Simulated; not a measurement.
# Na3TlCl4: further runs on a relaxed guess, part 2 of 3

The task, for Na3TlCl4: see whether it has a gap, which orbitals make up the states near it and how charge is shared, tighten the relaxation, test it by its phonons and locate the band edges and the effective masses.

DFT PBE, scalar-relativistic, plane waves, PAW.

### Step 3. Tight relaxation for the response runs, on the response runs' mesh and smearing

Contents of input.yaml:

```yaml
crystal:
  lattice:
    - [0.0, 5.8910477126, 4.2778964159]
    - [4.278998834, 0.0, 4.2778964159]
    - [4.278998834, 5.8910477126, 0.0]
  atoms:
    - { symbol: Na, position: [0.1255696358, 0.1255696358, 0.8744303642] }
    - { symbol: Na, position: [0.8755424468, 0.8755424468, 0.6244575532] }
    - { symbol: Na, position: [0.3755424468, 0.3755424468, 0.1244575532] }
    - { symbol: Tl, position: [0.625428102, 0.625428102, 0.374571898] }
    - { symbol: Cl, position: [0.8950587852, 0.3574188558, 0.6425811442] }
    - { symbol: Cl, position: [0.3574188558, 0.8950587852, 0.1049412148] }
    - { symbol: Cl, position: [0.6261095958, 0.125415997, 0.3738904042] }
    - { symbol: Cl, position: [0.125415997, 0.6261095958, 0.874584003] }
basis:
  ecutwfc: 420
kpoints:
  mp_grid: { grid: [4, 4, 4] }
hamiltonian:
  xc: pbe
scf:
  occupations: { method: fixed }
output:
  forces: true
  stress: true
  eigenvalues: true
  write_density: true
  write_potential: true
  elf: true
  volumetric_format: npy
relax:
  adjacent_minimum: "off"
  f_tol: 0.001
  max_steps: 60
  cell: { stress_tol: 0.01 }
```

Launch:

```bash
$ dft run input.yaml --threads 1 --pin off --max-ram 2048MiB --backend cpu --events-out ev --progress --plain --runs-dir out
```

Output:

```text
Warning: RAYON_NUM_THREADS=1 ignored (pool sized by the plan → 1); use --threads N
[... 10 set-up lines as earlier in the session ...]
Crystal: 8 atoms, lattice volume = 215.673 Å³
Basis set: ecut = 420 eV, 4231 PW (Γ), exchange–correlation on 100×90×100 points (8 copies of the dense FFT grid, shifted against one another)
Bands: 42, of which v1, the nominal top of the filled ones, is band 34 counted from 1 (33 counted from 0)
[... 2 set-up lines as earlier in the session ...]
k-points: 18 of 64 (time reversal used)
[... 10 set-up lines as earlier in the session ...]
SCF iter   1: F=—  HF=-20233.997693 eV  |F-HF|=—  |Δ(HF+E_count)|=         —  Δρ=9.88e-4  dr2=8.58e-3  ethr=1.77e-3  ⟨swp⟩=4.9  Hψ=2450  notcnv=0  defer=97
preconditioner: auto → Resta (q_TF=auto, 2.251 Å⁻¹)  ε∞=3.0  [insulator: Δε(μ)=3.239 eV  Ē_g=11.978 eV  n_scr=36 (ndim 8)  ℏωp=16.8 eV  f_vac=0.070  ε∞_Penn≈3.0]
SCF iter   2: F=—  HF=-20233.990804 eV  |F-HF|=—  |Δ(HF+E_count)|=   6.89e-3  Δρ=5.17e-4  dr2=2.33e-3  ethr=1.26e-5  ⟨swp⟩=3.8  Hψ=1548  notcnv=0  defer=108
SCF iter   3: F=—  HF=-20233.989933 eV  |F-HF|=—  |Δ(HF+E_count)|=   8.71e-4  Δρ=2.58e-4  dr2=2.95e-4  ethr=3.43e-6  ⟨swp⟩=3.6  Hψ=1305  notcnv=0  defer=108
SCF iter   4: F=—  HF=-20233.989821 eV  |F-HF|=—  |Δ(HF+E_count)|=   1.11e-4  Δρ=6.34e-5  dr2=1.91e-5  ethr=4.33e-7  ⟨swp⟩=2.0  Hψ=1267  notcnv=0  defer=97
SCF iter   5: F=—  HF=-20233.989774 eV  |F-HF|=—  |Δ(HF+E_count)|=   4.70e-5  Δρ=2.31e-5  dr2=1.68e-6  ethr=2.81e-8  ⟨swp⟩=2.0  Hψ=1191  notcnv=0  defer=72
SCF iter   6: F=-20233.989775 eV  HF=-20233.989775 eV  |F-HF|=1.30e-8  |Δ(HF+E_count)|=   9.18e-7  Δρ=6.03e-6  dr2=7.35e-8  ethr=1.47e-10  ⟨swp⟩=14.4  Hψ=6516  notcnv=0
SCF 1 converged in 6 iterations: F = -20233.989775 eV  dr2 = 7.35e-8
relax step   1: F+E_penalty+E_count = -20233.98977536 eV  Δ(F+E_penalty+E_count) = +0.000e0 eV  max|allowed force component| = 2.833e-3 eV/Å  Δτ_max = 0.0000 Å  P = -0.012 GPa  Ω = 215.673 Å³  (6 SCF iters, dr2 threshold 1.00e-7 eV, accepted)
Crystal: 8 atoms, lattice volume = 215.597 Å³
Basis set: ecut = 420 eV, 4227 PW (Γ), exchange–correlation on 100×90×100 points (8 copies of the dense FFT grid, shifted against one another)
Initial density: handed on by an earlier stage of this run
Initial wavefunctions: those handed on with the density
iter 1 solved again at ethr=7.00e-9 eV; its pass at ethr=3.10e-3 eV (dr2=4.76e-6 eV) is discarded
SCF iter   1: F=—  HF=-20233.989864 eV  |F-HF|=—  |Δ(HF+E_count)|=         —  Δρ=3.83e-5  dr2=5.10e-6  ethr=7.00e-9  ⟨swp⟩=2.0  Hψ=2835  notcnv=0  defer=49
preconditioner: auto → Resta (q_TF=auto, 2.251 Å⁻¹)  ε∞=3.0  [insulator: Δε(μ)=3.175 eV  Ē_g=11.949 eV  n_scr=36 (ndim 8)  ℏωp=16.8 eV  f_vac=0.071  ε∞_Penn≈3.0]
SCF iter   2: F=—  HF=-20233.989789 eV  |F-HF|=—  |Δ(HF+E_count)|=   7.47e-5  Δρ=1.34e-5  dr2=3.95e-7  ethr=7.00e-9  ⟨swp⟩=2.0  Hψ=1281  notcnv=0  defer=49
SCF iter   3: F=—  HF=-20233.989789 eV  |F-HF|=—  |Δ(HF+E_count)|=   6.14e-8  Δρ=5.01e-6  dr2=4.90e-8  ethr=5.81e-10  ⟨swp⟩=2.0  Hψ=1029  notcnv=0  defer=49
SCF iter   4: F=—  HF=-20233.989789 eV  |F-HF|=—  |Δ(HF+E_count)|=  6.33e-10  Δρ=1.37e-6  dr2=4.00e-9  ethr=7.20e-11  ⟨swp⟩=2.0  Hψ=1098  notcnv=0  defer=49
SCF iter   5: F=-20233.989789 eV  HF=-20233.989789 eV  |F-HF|=2.84e-10  |Δ(HF+E_count)|=  3.64e-10  Δρ=3.72e-7  dr2=3.29e-10  ethr=1.21e-12  ⟨swp⟩=10.3  Hψ=4661  notcnv=0
SCF 2 converged in 5 iterations: F = -20233.989789 eV  dr2 = 3.29e-10
relax step   2: F+E_penalty+E_count = -20233.98978917 eV  Δ(F+E_penalty+E_count) = -1.381e-5 eV  max|allowed force component| = 1.084e-3 eV/Å  Δτ_max = 0.0008 Å  P = -0.005 GPa  Ω = 215.597 Å³  energy of the carried Pulay correction = +3.901e-6 eV  (5 SCF iters, dr2 threshold 8.21e-10 eV, accepted)
Crystal: 8 atoms, lattice volume = 215.533 Å³
iter 1 solved again at ethr=6.66e-9 eV; its pass at ethr=3.10e-3 eV (dr2=4.53e-6 eV) is discarded
SCF iter   1: F=—  HF=-20233.989872 eV  |F-HF|=—  |Δ(HF+E_count)|=         —  Δρ=3.97e-5  dr2=4.72e-6  ethr=6.66e-9  ⟨swp⟩=2.0  Hψ=2835  notcnv=0  defer=51
preconditioner: auto → Resta (q_TF=auto, 2.251 Å⁻¹)  ε∞=3.0  [insulator: Δε(μ)=3.174 eV  Ē_g=11.950 eV  n_scr=36 (ndim 8)  ℏωp=16.8 eV  f_vac=0.071  ε∞_Penn≈3.0]
SCF iter   2: F=—  HF=-20233.989797 eV  |F-HF|=—  |Δ(HF+E_count)|=   7.50e-5  Δρ=1.61e-5  dr2=5.64e-7  ethr=6.66e-9  ⟨swp⟩=2.0  Hψ=1281  notcnv=0  defer=51
SCF iter   3: F=—  HF=-20233.989796 eV  |F-HF|=—  |Δ(HF+E_count)|=   1.27e-7  Δρ=5.43e-6  dr2=7.38e-8  ethr=8.29e-10  ⟨swp⟩=2.1  Hψ=1232  notcnv=0  defer=51
SCF iter   4: F=—  HF=-20233.989796 eV  |F-HF|=—  |Δ(HF+E_count)|=   6.30e-9  Δρ=1.36e-6  dr2=4.09e-9  ethr=1.09e-10  ⟨swp⟩=2.1  Hψ=1123  notcnv=0  defer=51
SCF iter   5: F=—  HF=-20233.989796 eV  |F-HF|=—  |Δ(HF+E_count)|=  2.76e-10  Δρ=4.26e-7  dr2=3.66e-10  ethr=6.02e-12  ⟨swp⟩=2.0  Hψ=1315  notcnv=0  defer=51
SCF iter   6: F=-20233.989796 eV  HF=-20233.989796 eV  |F-HF|=2.91e-11  |Δ(HF+E_count)|=  5.02e-10  Δρ=8.33e-8  dr2=1.86e-11  ethr=1.00e-12  ⟨swp⟩=10.2  Hψ=4450  notcnv=0
SCF 3 converged in 6 iterations: F = -20233.989796 eV  dr2 = 1.86e-11
relax step   3: F+E_penalty+E_count = -20233.98979641 eV  Δ(F+E_penalty+E_count) = -7.241e-6 eV  max|allowed force component| = 8.406e-4 eV/Å  Δτ_max = 0.0008 Å  P = +0.001 GPa  Ω = 215.533 Å³  energy of the carried Pulay correction = +7.202e-6 eV  (6 SCF iters, dr2 threshold 7.35e-11 eV, accepted)
Crystal: 8 atoms, lattice volume = 215.526 Å³
iter 1 solved again at ethr=4.45e-9 eV; its pass at ethr=3.10e-3 eV (dr2=3.03e-6 eV) is discarded
SCF iter   1: F=—  HF=-20233.989874 eV  |F-HF|=—  |Δ(HF+E_count)|=         —  Δρ=4.35e-5  dr2=3.16e-6  ethr=4.45e-9  ⟨swp⟩=3.2  Hψ=2612  notcnv=0  defer=49
preconditioner: auto → Resta (q_TF=auto, 2.251 Å⁻¹)  ε∞=3.0  [insulator: Δε(μ)=3.174 eV  Ē_g=11.951 eV  n_scr=36 (ndim 8)  ℏωp=16.8 eV  f_vac=0.071  ε∞_Penn≈3.0]
SCF iter   2: F=—  HF=-20233.989799 eV  |F-HF|=—  |Δ(HF+E_count)|=   7.48e-5  Δρ=2.20e-5  dr2=8.33e-7  ethr=4.45e-9  ⟨swp⟩=2.0  Hψ=1317  notcnv=0  defer=49
SCF iter   3: F=—  HF=-20233.989799 eV  |F-HF|=—  |Δ(HF+E_count)|=   3.13e-7  Δρ=3.89e-6  dr2=4.22e-8  ethr=1.23e-9  ⟨swp⟩=2.0  Hψ=952  notcnv=0  defer=49
SCF iter   4: F=—  HF=-20233.989799 eV  |F-HF|=—  |Δ(HF+E_count)|=   7.79e-9  Δρ=1.19e-6  dr2=2.75e-9  ethr=6.21e-11  ⟨swp⟩=2.0  Hψ=1273  notcnv=0  defer=49
SCF iter   5: F=—  HF=-20233.989799 eV  |F-HF|=—  |Δ(HF+E_count)|=   2.30e-9  Δρ=3.36e-7  dr2=2.52e-10  ethr=4.04e-12  ⟨swp⟩=2.3  Hψ=1229  notcnv=0  defer=49
SCF iter   6: F=—  HF=-20233.989799 eV  |F-HF|=—  |Δ(HF+E_count)|=  2.73e-10  Δρ=8.59e-8  dr2=9.04e-12  ethr=1.00e-12  ⟨swp⟩=2.2  Hψ=1221  notcnv=0  defer=49
SCF iter   7: F=-20233.989799 eV  HF=-20233.989799 eV  |F-HF|=3.64e-12  |Δ(HF+E_count)|=  1.46e-11  Δρ=2.27e-8  dr2=1.01e-12  ethr=1.00e-12  ⟨swp⟩=9.6  Hψ=3882  notcnv=0
SCF 4 converged in 7 iterations: F = -20233.989799 eV  dr2 = 1.01e-12
relax step   4: F+E_penalty+E_count = -20233.98979870 eV  Δ(F+E_penalty+E_count) = -2.284e-6 eV  max|allowed force component| = 5.755e-4 eV/Å  Δτ_max = 0.0007 Å  P = +0.002 GPa  Ω = 215.526 Å³  energy of the carried Pulay correction = +7.520e-6 eV  (7 SCF iters, accepted)
Crystal: 8 atoms, lattice volume = 215.535 Å³
iter 1 solved again at ethr=1.91e-8 eV; its pass at ethr=3.10e-3 eV (dr2=1.30e-5 eV) is discarded
SCF iter   1: F=—  HF=-20233.989848 eV  |F-HF|=—  |Δ(HF+E_count)|=         —  Δρ=9.28e-5  dr2=1.34e-5  ethr=1.91e-8  ⟨swp⟩=1.1  Hψ=2225  notcnv=0  defer=56
SCF iter   2: F=—  HF=-20233.989772 eV  |F-HF|=—  |Δ(HF+E_count)|=   7.60e-5  Δρ=4.81e-5  dr2=3.86e-6  ethr=1.91e-8  ⟨swp⟩=2.2  Hψ=1157  notcnv=0  defer=51
SCF iter   3: F=—  HF=-20233.989801 eV  |F-HF|=—  |Δ(HF+E_count)|=   2.84e-5  Δρ=6.08e-6  dr2=1.12e-7  ethr=5.68e-9  ⟨swp⟩=2.0  Hψ=954  notcnv=0  defer=51
SCF iter   4: F=—  HF=-20233.989801 eV  |F-HF|=—  |Δ(HF+E_count)|=   7.22e-9  Δρ=2.32e-6  dr2=9.52e-9  ethr=1.65e-10  ⟨swp⟩=2.0  Hψ=1261  notcnv=0  defer=51
SCF iter   5: F=—  HF=-20233.989801 eV  |F-HF|=—  |Δ(HF+E_count)|=   7.55e-9  Δρ=5.23e-7  dr2=5.98e-10  ethr=1.40e-11  ⟨swp⟩=2.0  Hψ=1171  notcnv=0  defer=51
SCF iter   6: F=—  HF=-20233.989801 eV  |F-HF|=—  |Δ(HF+E_count)|=  4.58e-10  Δρ=1.39e-7  dr2=2.67e-11  ethr=1.00e-12  ⟨swp⟩=2.0  Hψ=1312  notcnv=0  defer=51
SCF iter   7: F=-20233.989801 eV  HF=-20233.989801 eV  |F-HF|=3.64e-12  |Δ(HF+E_count)|=  7.28e-11  Δρ=3.75e-8  dr2=2.90e-12  ethr=1.00e-12  ⟨swp⟩=9.7  Hψ=4105  notcnv=0
SCF 5 converged in 7 iterations: F = -20233.989801 eV  dr2 = 2.90e-12
relax step   5: F+E_penalty+E_count = -20233.98980064 eV  Δ(F+E_penalty+E_count) = -1.942e-6 eV  max|allowed force component| = 3.546e-4 eV/Å  Δτ_max = 0.0015 Å  P = +0.001 GPa  Ω = 215.535 Å³  energy of the carried Pulay correction = +7.068e-6 eV  (7 SCF iters, accepted)
Initial wavefunctions: pseudopotential atomic-orbital guess (no wavefunctions were taken with the density)
iter 1 solved again at ethr=6.63e-8 eV; its pass at ethr=3.10e-3 eV (dr2=4.51e-5 eV) is discarded
SCF iter   1: F=—  HF=-20233.989836 eV  |F-HF|=—  |Δ(HF+E_count)|=         —  Δρ=3.61e-6  dr2=2.18e-8  ethr=6.63e-8  ⟨swp⟩=3.2  Hψ=4583  notcnv=0  defer=108
preconditioner: auto → Resta (q_TF=auto, 2.251 Å⁻¹)  ε∞=3.0  [insulator: Δε(μ)=3.174 eV  Ē_g=11.960 eV  n_scr=36 (ndim 8)  ℏωp=16.8 eV  f_vac=0.071  ε∞_Penn≈3.0]
SCF iter   2: F=—  HF=-20233.989794 eV  |F-HF|=—  |Δ(HF+E_count)|=   4.19e-5  Δρ=2.09e-6  dr2=7.23e-9  ethr=3.20e-11  ⟨swp⟩=3.0  Hψ=1722  notcnv=0  defer=94
SCF iter   3: F=—  HF=-20233.989794 eV  |F-HF|=—  |Δ(HF+E_count)|=   1.17e-9  Δρ=1.26e-6  dr2=2.47e-9  ethr=1.06e-11  ⟨swp⟩=2.4  Hψ=1295  notcnv=0  defer=94
SCF iter   4: F=—  HF=-20233.989794 eV  |F-HF|=—  |Δ(HF+E_count)|=   1.43e-9  Δρ=6.31e-7  dr2=6.25e-10  ethr=3.63e-12  ⟨swp⟩=2.6  Hψ=1113  notcnv=0  defer=94
SCF iter   5: F=—  HF=-20233.989794 eV  |F-HF|=—  |Δ(HF+E_count)|=  5.31e-10  Δρ=3.94e-7  dr2=2.72e-10  ethr=1.00e-12  ⟨swp⟩=1.4  Hψ=716  notcnv=0  defer=94
SCF iter   6: F=—  HF=-20233.989794 eV  |F-HF|=—  |Δ(HF+E_count)|=  1.27e-10  Δρ=3.01e-7  dr2=1.60e-10  ethr=1.00e-12  ⟨swp⟩=1.0  Hψ=705  notcnv=0  defer=94
SCF iter   7: F=—  HF=-20233.989794 eV  |F-HF|=—  |Δ(HF+E_count)|=  9.09e-11  Δρ=2.04e-7  dr2=7.33e-11  ethr=1.00e-12  ⟨swp⟩=1.0  Hψ=705  notcnv=0  defer=94
SCF iter   8: F=-20233.989794 eV  HF=-20233.989794 eV  |F-HF|=1.09e-11  |Δ(HF+E_count)|=  8.00e-11  Δρ=1.73e-8  dr2=5.00e-13  ethr=1.00e-12  ⟨swp⟩=12.9  Hψ=4875  notcnv=0
SCF 6 converged in 8 iterations: F = -20233.989794 eV  dr2 = 5.00e-13
relax step   6: F+E_penalty+E_count = -20233.98979376 eV  Δ(F+E_penalty+E_count) = +6.882e-6 eV  max|allowed force component| = 3.544e-4 eV/Å  Δτ_max = 0.0000 Å  P = +0.001 GPa  Ω = 215.535 Å³  stress off target by 2.26e-3 GPa  SCF on the basis re-selected at this cell (its energy is not comparable with the rows above)  (8 SCF iters)
basis re-selected at this cell: Δ(F+E_penalty+E_count) = +6.882e-6 eV, ΔP = +0.000 GPa vs the last step (what re-selecting the basis moved, of the pressure what is left beyond the Pulay correction that the steps carried, after the strain that the cell walked since its last selection, with what the two solves' SCF thresholds leave and, on support functions, any second-order correction that the steps lacked; it is no measure of the basis error at this ecutwfc). This SCF's stress stands 2.26e-3 GPa from its target on what of the cell is left free (relax.cell.stress_tol is 1.00e-2 GPa) and its largest allowed force component is 3.54e-4 eV/Å (relax.f_tol is 1.00e-3 eV/Å): within both
SCF converged after 8 iterations
Free energy (F): -20233.989794 eV
Harris-Foulkes:  -20233.989794 eV  (|F-HF|=1.09e-11)
Internal energy: -20233.989794 eV  (E = F + TS)
E sigma→0 (E₀):  -20233.989794 eV
Fermi energy:    3.004320 eV
--- Per-component energies (eV) ---
  E_band       = -807.501658
  E_kinetic    = 1339.675931
  E_local      = -6099.797933  (includes V_loc(G=0)·N_el)
  E_nonlocal   = 776.666439
  E_hartree    = 2167.707846
  E_xc         = -778.999836
  E_vxc        = -783.571168  (∫ρ·V_xc dr)
  E_paw        = -13588.332292  (= ΣΔE_a)
  E_vpaw       = -375.890925  (= ΣTr[D̂ρ^β])
  E_aug_tail   = 0.000306  (compensation charges beyond the density's cutoff)
  E_ewald      = -4050.910254
  E_smearing   = -0.000000  (= −TS)
  E_closure    = -0.000000  (closes the sum)
  Σ components = -20233.989794   (vs F -20233.989794, Δ=0.00e0)
--- Forces (eV/Å), atoms counted from 1 ---
  atom   1  Na    -0.00000000     0.00000000     0.00035435
  atom   2  Na     0.00000000     0.00000000    -0.00004028
  atom   3  Na    -0.00000000    -0.00000000    -0.00004028
  atom   4  Tl    -0.00000000    -0.00000000     0.00021297
  atom   5  Cl     0.00000000    -0.00031392    -0.00010584
  atom   6  Cl     0.00000000     0.00031392    -0.00010584
  atom   7  Cl     0.00008742    -0.00000000    -0.00013754
  atom   8  Cl    -0.00008742     0.00000000    -0.00013754
  max |Σ_I F_I| component: 4.77e-10 eV/Å
--- Stress (GPa, compression-positive) ---
        0.002261       0.000000       0.000000
        0.000000      -0.000919       0.000000
        0.000000       0.000000       0.001360
  P = ⅓ Tr σ = 0.0009 GPa (0.009 kbar)
--- Band table (eV; the first three rows and the last of 18) ---
  k-point 0: bands = ["-48.4546", "-48.4544", "-48.0741", "-20.3696", "-20.3696", "-20.3658", "-20.3658", "-20.3622", "-20.3621", "-19.9968", "-19.9968", "-19.9800", "-11.4843", "-11.2651", "-11.2211", "-11.1942", "-6.9309", "-6.9309", "-6.9071", "-6.9006", "-6.8148", "-1.2772", "-0.4949", "-0.3409", "-0.3408", "0.0706", "0.0707", "0.2855", "0.3245", "0.3248", "0.8317", "0.8982", "0.8984", "0.9487", "6.1784", "7.8221", "8.6312", "8.7976", "8.7980", "8.9871", "9.0236", "10.0385"]
  k-point 1: bands = ["-48.4546", "-48.4545", "-48.0741", "-20.3693", "-20.3691", "-20.3666", "-20.3663", "-20.3622", "-20.3621", "-19.9971", "-19.9968", "-19.9800", "-11.4337", "-11.2728", "-11.2244", "-11.2049", "-6.9328", "-6.9307", "-6.9257", "-6.9090", "-6.8528", "-1.8203", "-0.3926", "-0.3109", "-0.1253", "0.1515", "0.2032", "0.2775", "0.4067", "0.4541", "0.5430", "0.8237", "0.8248", "1.5482", "6.5582", "7.5560", "8.0033", "8.5284", "8.9656", "9.0594", "9.6228", "9.8885"]
  k-point 2: bands = ["-48.4545", "-48.4545", "-48.0741", "-20.3683", "-20.3682", "-20.3677", "-20.3677", "-20.3622", "-20.3622", "-19.9974", "-19.9968", "-19.9800", "-11.3351", "-11.3273", "-11.2372", "-11.2070", "-6.9736", "-6.9345", "-6.9304", "-6.9109", "-6.8686", "-2.1011", "-0.3395", "-0.2445", "-0.0803", "-0.0155", "0.0634", "0.4178", "0.4391", "0.5848", "0.6950", "0.6965", "0.7516", "2.2568", "6.5488", "7.1275", "8.1568", "8.4430", "8.7582", "9.5058", "9.5775", "9.7504"]
  k-point 17: bands = ["-48.4545", "-48.4545", "-48.0741", "-20.3714", "-20.3714", "-20.3651", "-20.3651", "-20.3626", "-20.3617", "-19.9975", "-19.9974", "-19.9800", "-11.2814", "-11.2715", "-11.2580", "-11.2321", "-6.9960", "-6.9622", "-6.9353", "-6.9338", "-6.9150", "-2.6864", "-0.5204", "-0.3086", "-0.1452", "0.1341", "0.2679", "0.6866", "0.7278", "0.7398", "0.7537", "0.8081", "0.8818", "3.0043", "6.2411", "6.5719", "6.5792", "8.7780", "9.0814", "9.2627", "10.0095", "10.0103"]
--- Relaxed structure (5 steps of the walk, 5 accepted, 1 SCFs on fresh bases) ---
  F+E_penalty+E_count = -20233.98979376 eV   max|allowed force component| = 3.544e-4 eV/Å   (the final SCF, on the basis selected at the relaxed cell)
  cell:  # Å, volume = 215.5352 Å³
    - [1.38556308148557e-19, 5.8918885484963415, 4.276909627744858]
    - [4.2766481720959995, -3.3903232356943965e-20, 4.276909627744858]
    - [4.2766481720959995, 5.8918885484963415, 1.8527981123881183e-19]
  atoms:
    - { symbol: Na, position: [0.12563983117205565, 0.12563983117205565, 0.8743601688279443] }
    - { symbol: Na, position: [0.8757723055467865, 0.8757723055467863, 0.6242276944532136] }
    - { symbol: Na, position: [0.3757723055467863, 0.3757723055467863, 0.12422769445321369] }
    - { symbol: Tl, position: [0.6256825677608858, 0.6256825677608858, 0.3743174322391142] }
    - { symbol: Cl, position: [0.8947460133829311, 0.3569366510310762, 0.6430633489689238] }
    - { symbol: Cl, position: [0.35693665103107625, 0.894746013382931, 0.10525398661706886] }
    - { symbol: Cl, position: [0.6258516620342899, 0.1256845287251881, 0.37414833796571034] }
    - { symbol: Cl, position: [0.12568452872518832, 0.6258516620342897, 0.8743154712748119] }
```

It took 2.8 min on 1 thread of Arm Neoverse N1, shared host; peak memory 0.56 GiB.

Relaxation path:

```csv
step,energy from step 1 (eV/cell),largest force component (eV/Å),pressure (GPa),volume (Å³)
1,0.0000,0.0028,-0.01,215.67
2,0.0000,0.0011,0.00,215.60
3,0.0000,0.0008,0.00,215.53
4,0.0000,0.0006,0.00,215.53
5,0.0000,0.0004,0.00,215.54
6,0.0000,0.0004,0.00,215.54
```

Step 1 is the start. Step 6 repeats the geometry before it on a plane-wave basis chosen anew for that cell, so its energy need not be comparable with the rows above.

Lengths and angles in the start's conventional setting:

|  | before | after | change |
| --- | --- | --- | --- |
| a (Å) | 8.558 | 8.553 | -0.1 % |
| b (Å) | 11.782 | 11.784 | 0.0 % |
| c (Å) | 8.556 | 8.554 | 0.0 % |
| volume (Å³/atom) | 26.96 | 26.94 | -0.1 % |
| shortest distance (Å) | 2.724 | 2.723 | 0.0 % |
| space group (0.01 Å) | Fmm2 | I4/mmm | changed |

Forces and stress were held to the start's 4 operations: a distortion of lower symmetry was not tested.

The maps below are laid out on this run's own conventional cell (a, b, c = 6.048, 6.048, 11.784 Å).

Density in a lattice plane of the grid's cell (edges 6.05 and 11.78 Å, at 0.374 of the third edge), which holds Na and Tl and Cl.

Values in e/Å³, 12 rows by 6 columns:
```
 0.22  0.52  0.07  0.25  0.64  0.08
 0.03  0.10  0.02  0.12  0.24  0.04
 0.40 14.87  0.06  1.09  1.29  0.21
 0.03  0.09  0.03  0.41  1.09  0.10
 0.22  0.52  0.06  0.04  0.12  0.03
 1.21  0.82  0.22  0.43 14.85  0.05
 0.22  0.52  0.06  0.04  0.11  0.03
 0.03  0.09  0.03  0.41  1.09  0.10
 0.43 14.87  0.05  1.10  1.31  0.20
 0.03  0.09  0.02  0.12  0.24  0.04
 0.22  0.52  0.07  0.25  0.64  0.08
 1.20  0.82  0.24  1.74  6.96  0.26
```
Columns run along the first of these edges and rows up along the second, over one cell in 6 and 12 even steps from the bottom left corner. Atoms in the plane (fractional): Na at (0.63, 0.50), Na at (0.13, 0.25), Na at (0.13, 0.75), Tl at (0.63, 1.00), Cl at (0.63, 0.27), Cl at (0.63, 0.73), Cl at (0.13, 0.00), Cl at (0.13, 0.50).

ELF in the same plane.

Ten even steps from ' ' (0.00) to '@' (0.88):
```
@@@@@@@@--::==----==::--
**%%%%**..  ::----::  ..
            ..::::..    
..****..  ++@@@@@@@@**  
++======  %%@@##**@@%%  
..****..  ##@@%%%%@@%%  
          --%%@@@@%%--  
##%%%%##..            ..
@@@@@@@@##  ..****..  **
@@++++@@%%  ++======  %%
@@@@@@@@##  ..****..  **
##%%%%##..            ..
          --%%@@@@%%--  
..****..  ##@@%%%%@@%%  
++======  %%@@##**@@%%  
..****..  ++@@@@@@@@**  
            ..::::..    
**%%%%**..  ::----::  ..
@@@@@@@@--::==----==::--
@@++++@@==::==    ==::==
```
Columns run along the first of these edges and rows up along the second, over one cell in 12 and 20 even steps from the bottom left corner. Atoms in the plane (fractional): Na at (0.63, 0.50), Na at (0.13, 0.25), Na at (0.13, 0.75), Tl at (0.63, 1.00), Cl at (0.63, 0.27), Cl at (0.63, 0.73), Cl at (0.13, 0.00), Cl at (0.13, 0.50).

Both are smooth fields of the valence electrons: close to the nuclei they are not physical.

Maxima of ELF outside the ion cores: 0.88 in the shell around Cl, 0.9 Å from Cl.

[end of part 2 of 3]
